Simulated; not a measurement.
**CeC (zincblende): the equilibrium volume**

Aim: the volume at which the pressure of CeC (zincblende) vanishes. This structure was made by substitution into a known type, so it needn't be the compound's stable form.

Program: an electronic-structure code. Level of theory: DFT PBE, scalar-relativistic, plane waves, PAW. These are calculated values, not measurements.

### 1 The system as given

The structure is cubic, space group F-43m (No. 216). Conventional cell: a = 5.362 Å, b = 5.362 Å, c = 5.362 Å, α = 90.00°, β = 90.00°, γ = 90.00°. Around Ce (site symmetry -43m) lie 4 C at 2.32 Å. C (site symmetry -43m) has 4 Ce at 2.32 Å in its first shell of neighbours.

As a file:

```
Ce C
1.0
     0.00000    2.68098    2.68098
     2.68098    0.00000    2.68098
     2.68098    2.68098    0.00000
Ce C
1 1
Direct
  0.00000 0.00000 0.00000
  0.25000 0.25000 0.25000
```

### 2 At the starting volume

The input, input.yaml:

```yaml
crystal:
  lattice:
    - [0.0, 2.68098371, 2.68098371]
    - [2.68098371, 0.0, 2.68098371]
    - [2.68098371, 2.68098371, 0.0]
  atoms:
    - { symbol: Ce, position: [0.0, 0.0, 0.0] }
    - { symbol: C, position: [0.25, 0.25, 0.25] }
basis:
  ecutwfc: 420
  ecutrho_ratio: 4
kpoints:
  mp_grid: { grid: [12, 12, 12] }
hamiltonian:
  xc: pbe
scf:
  occupations: { method: gaussian, width: 0.05 }
output:
  forces: true
  stress: true
  eigenvalues: true
```

Started as:

```
> dft run input.yaml --threads 2 --pin off --max-ram 2662MiB --backend cpu --events-out ev --progress --plain --runs-dir out
```

Output, shortened:

```text
Warning: RAYON_NUM_THREADS=2 ignored (pool sized by the plan → 2); use --threads N
band count auto-derived: 18 (N_el = 16.0; filled up to band 8; 12 by the electrons, moments and atoms)
[...]
Pseudopotentials: kind: paw
Pseudopotential: Ce, paw, valence charge 12, recommended cutoff 420 eV (normal), Ce.paw
Pseudopotential: C, paw, valence charge 4, recommended cutoff 420 eV (normal), C.paw
Functional definition: PBE
[...]
Crystal: 2 atoms, lattice volume = 38.540 Å³
Basis set: ecut = 420 eV, 749 PW (Γ), exchange–correlation on 54×54×54 points (8 copies of the dense FFT grid, shifted against one another)
Bands: 18, of which v1, the nominal top of the filled ones, is band 8 counted from 1 (7 counted from 0)
Symmetry: 24 space group operations
Space group: F-43m (ITA 216), of the structure as read, at distance tolerance 3.4e-5 Å
k-points: 72 of 1728 (time reversal used)
[...]
SCF iter   1: F=—  HF=-6826.255315 eV  |F-HF|=—  |Δ(HF+E_count)|=         —  Δρ=7.35e-3  dr2=2.77e-2  ethr=1.77e-3  ⟨swp⟩=6.0  Hψ=7315  notcnv=0
[...]
SCF iter   6: F=-6826.258969 eV  HF=-6826.258969 eV  |F-HF|=7.77e-10  |Δ(HF+E_count)|=   3.12e-8  Δρ=1.93e-6  dr2=6.64e-10  ethr=6.25e-10  ⟨swp⟩=9.3  Hψ=6163  notcnv=0
[...]
SCF converged after 6 iterations
Free energy (F): -6826.258969 eV
[...]
E sigma→0 (E₀):  -6826.258960 eV
Entropy (-TS):   -0.000017 eV (-0.008 meV/atom)
Fermi energy:    11.863142 eV
[...]
--- Forces (eV/Å), atoms counted from 1 ---
  atom   1  Ce    -0.00000000     0.00000000     0.00000000
  atom   2  C     -0.00000000     0.00000000     0.00000000
[...]
--- Stress (GPa, compression-positive) ---
        7.039841      -0.000000      -0.000000
        0.000000       7.039841       0.000000
       -0.000000       0.000000       7.039841
  P = ⅓ Tr σ = 7.0398 GPa (70.398 kbar)
--- Band table (eV; the first three rows and the last of 72) ---
  k-point 0: bands = ["-22.0278", "-4.3316", "-4.3316", "-4.3316", "3.0051", "9.5629", "9.5629", "9.5629", "11.9092", "12.7364", "12.7364", "12.7364", "12.9374", "12.9374", "12.9374", "16.0265", "16.1136", "16.1136"]
[...]
```

It took 2.4 s on 2 threads of Arm Neoverse V2, shared host; peak memory 0.35 GiB.

This gives: volume 19.270 Å³/atom, pressure 7.04 GPa, gap on the mesh 0.12 eV.

### 3 Stepping to 20.174 Å³/atom

Changes to input.yaml since step 2:

```diff
@@ -2,5 +2,5 @@
   lattice:
-    - [0.0, 2.68098371, 2.68098371]
-    - [2.68098371, 0.0, 2.68098371]
-    - [2.68098371, 2.68098371, 0.0]
+    - [0.0, 2.7222857166, 2.7222857166]
+    - [2.7222857166, 0.0, 2.7222857166]
+    - [2.7222857166, 2.7222857166, 0.0]
   atoms:
```

Started as:

```
> dft run input.yaml --threads 2 --pin off --max-ram 2662MiB --backend cpu --events-out ev --progress --plain --runs-dir out
```

Output, shortened:

```text
Warning: RAYON_NUM_THREADS=2 ignored (pool sized by the plan → 2); use --threads N
band count auto-derived: 18 (N_el = 16.0; filled up to band 8; 12 by the electrons, moments and atoms)
[...]
[... 4 set-up lines as earlier in the session ...]
[...]
Crystal: 2 atoms, lattice volume = 40.349 Å³
Basis set: ecut = 420 eV, 749 PW (Γ), exchange–correlation on 54×54×54 points (8 copies of the dense FFT grid, shifted against one another)
Bands: 18, of which v1, the nominal top of the filled ones, is band 8 counted from 1 (7 counted from 0)
[... 2 set-up lines as earlier in the session ...]
k-points: 72 of 1728 (time reversal used)
[...]
SCF iter   6: F=-6826.310802 eV  HF=-6826.310802 eV  |F-HF|=4.08e-9  |Δ(HF+E_count)|=   2.28e-7  Δρ=7.26e-6  dr2=1.98e-8  ethr=6.25e-10  ⟨swp⟩=8.3  Hψ=6076  notcnv=0
[...]
SCF converged after 6 iterations
Free energy (F): -6826.310802 eV
[...]
E sigma→0 (E₀):  -6826.310798 eV
Entropy (-TS):   -0.000008 eV (-0.004 meV/atom)
Fermi energy:    11.186536 eV
[...]
--- Forces (eV/Å), atoms counted from 1 ---
  atom   1  Ce    -0.00000000     0.00000000    -0.00000000
  atom   2  C     -0.00000000     0.00000000     0.00000000
[...]
--- Stress (GPa, compression-positive) ---
        2.299530      -0.000000      -0.000000
        0.000000       2.299530       0.000000
       -0.000000       0.000000       2.299530
  P = ⅓ Tr σ = 2.2995 GPa (22.995 kbar)
--- Band table (eV; the first three rows and the last of 72) ---
  k-point 0: bands = ["-22.7328", "-5.0888", "-5.0888", "-5.0888", "2.3931", "9.0580", "9.0580", "9.0580", "11.2479", "12.0081", "12.0081", "12.0081", "12.1779", "12.1779", "12.1779", "15.1250", "15.3534", "15.3534"]
[...]
```

Wall time 2.4 s (2 threads of Arm Neoverse V2, shared host); peak memory 0.36 GiB.

Result: volume 20.174 Å³/atom, pressure 2.30 GPa, gap on the mesh 0.15 eV.

### 4 Volume 20.710 Å³/atom

Changes to input.yaml since step 3:

```diff
@@ -2,5 +2,5 @@
   lattice:
-    - [0.0, 2.7222857166, 2.7222857166]
-    - [2.7222857166, 0.0, 2.7222857166]
-    - [2.7222857166, 2.7222857166, 0.0]
+    - [0.0, 2.7461610981, 2.7461610981]
+    - [2.7461610981, 0.0, 2.7461610981]
+    - [2.7461610981, 2.7461610981, 0.0]
   atoms:
```

Started as:

```
> dft run input.yaml --threads 2 --pin off --max-ram 2662MiB --backend cpu --events-out ev --progress --plain --runs-dir out
```

Output, shortened:

```text
Warning: RAYON_NUM_THREADS=2 ignored (pool sized by the plan → 2); use --threads N
band count auto-derived: 18 (N_el = 16.0; filled up to band 8; 12 by the electrons, moments and atoms)
[...]
[... 4 set-up lines as earlier in the session ...]
[...]
Crystal: 2 atoms, lattice volume = 41.420 Å³
Basis set: ecut = 420 eV, 869 PW (Γ), exchange–correlation on 54×54×54 points (8 copies of the dense FFT grid, shifted against one another)
Bands: 18, of which v1, the nominal top of the filled ones, is band 8 counted from 1 (7 counted from 0)
[... 1 set-up line as earlier in the session ...]
Space group: F-43m (ITA 216), of the structure as read, at distance tolerance 3.5e-5 Å
k-points: 72 of 1728 (time reversal used)
[...]
SCF iter   6: F=-6826.317996 eV  HF=-6826.317996 eV  |F-HF|=3.16e-9  |Δ(HF+E_count)|=   1.92e-7  Δρ=4.61e-6  dr2=6.96e-9  ethr=6.25e-10  ⟨swp⟩=9.3  Hψ=6277  notcnv=0
[...]
SCF converged after 6 iterations
Free energy (F): -6826.317996 eV
[...]
E sigma→0 (E₀):  -6826.317993 eV
Entropy (-TS):   -0.000006 eV (-0.003 meV/atom)
Fermi energy:    10.813977 eV
[...]
--- Forces (eV/Å), atoms counted from 1 ---
  atom   1  Ce    -0.00000000     0.00000000     0.00000000
  atom   2  C     -0.00000000     0.00000000     0.00000000
[...]
--- Stress (GPa, compression-positive) ---
       -0.095200       0.000000      -0.000000
        0.000000      -0.095200       0.000000
       -0.000000       0.000000      -0.095200
  P = ⅓ Tr σ = -0.0952 GPa (-0.952 kbar)
--- Band table (eV; the first three rows and the last of 72) ---
  k-point 0: bands = ["-23.1267", "-5.5085", "-5.5085", "-5.5085", "2.0593", "8.7773", "8.7773", "8.7773", "10.8823", "11.6065", "11.6065", "11.6065", "11.7601", "11.7601", "11.7601", "14.6268", "14.9318", "14.9318"]
[...]
```

Wall time 2.5 s (2 threads of Arm Neoverse V2, shared host); peak memory 0.36 GiB.

In short: volume 20.710 Å³/atom, pressure -0.10 GPa, gap on the mesh 0.16 eV.

### 5 Pressure against volume so far

| step | level | mesh | relaxed | volume (Å³/atom) | pressure (GPa) |
| --- | --- | --- | --- | --- | --- |
| 2 | PBE | 12×12×12 | nothing | 19.270 | 7.04 |
| 3 | PBE | 12×12×12 | nothing | 20.174 | 2.30 |
| 4 | PBE | 12×12×12 | nothing | 20.710 | -0.10 |

The cell before and after:

| cell as typed | before | after | change |
| --- | --- | --- | --- |
| a (Å) | 3.791 | 3.884 | +2.4 % |
| b (Å) | 3.791 | 3.884 | +2.4 % |
| c (Å) | 3.791 | 3.884 | +2.4 % |
| volume (Å³/atom) | 19.270 | 20.710 | +7.5 % |
| shortest distance (Å) | 2.322 | 2.378 | +2.4 % |
| space group | F-43m | F-43m | same |

### 6 Results

| quantity | value |
| --- | --- |
| volume | 20.710 Å³/atom |
| pressure | -0.10 GPa |
| conventional cell | a = 5.492 Å, b = 5.492 Å, c = 5.492 Å, α = 90.00°, β = 90.00°, γ = 90.00° |
| gap on the mesh | 0.16 eV |

What this shows: Over the 3 runs shown the cell moved from 19.27 to 20.71 Å³/atom, a change of +7.5 %, where the pressure is zero within 0.10 GPa. No U acts on the 4f shell, so its levels can lie too near the Fermi level. Spin–orbit coupling is left out, though the cell holds Ce; it splits the 4f levels.

No run allows spin polarisation, though the cell holds Ce.
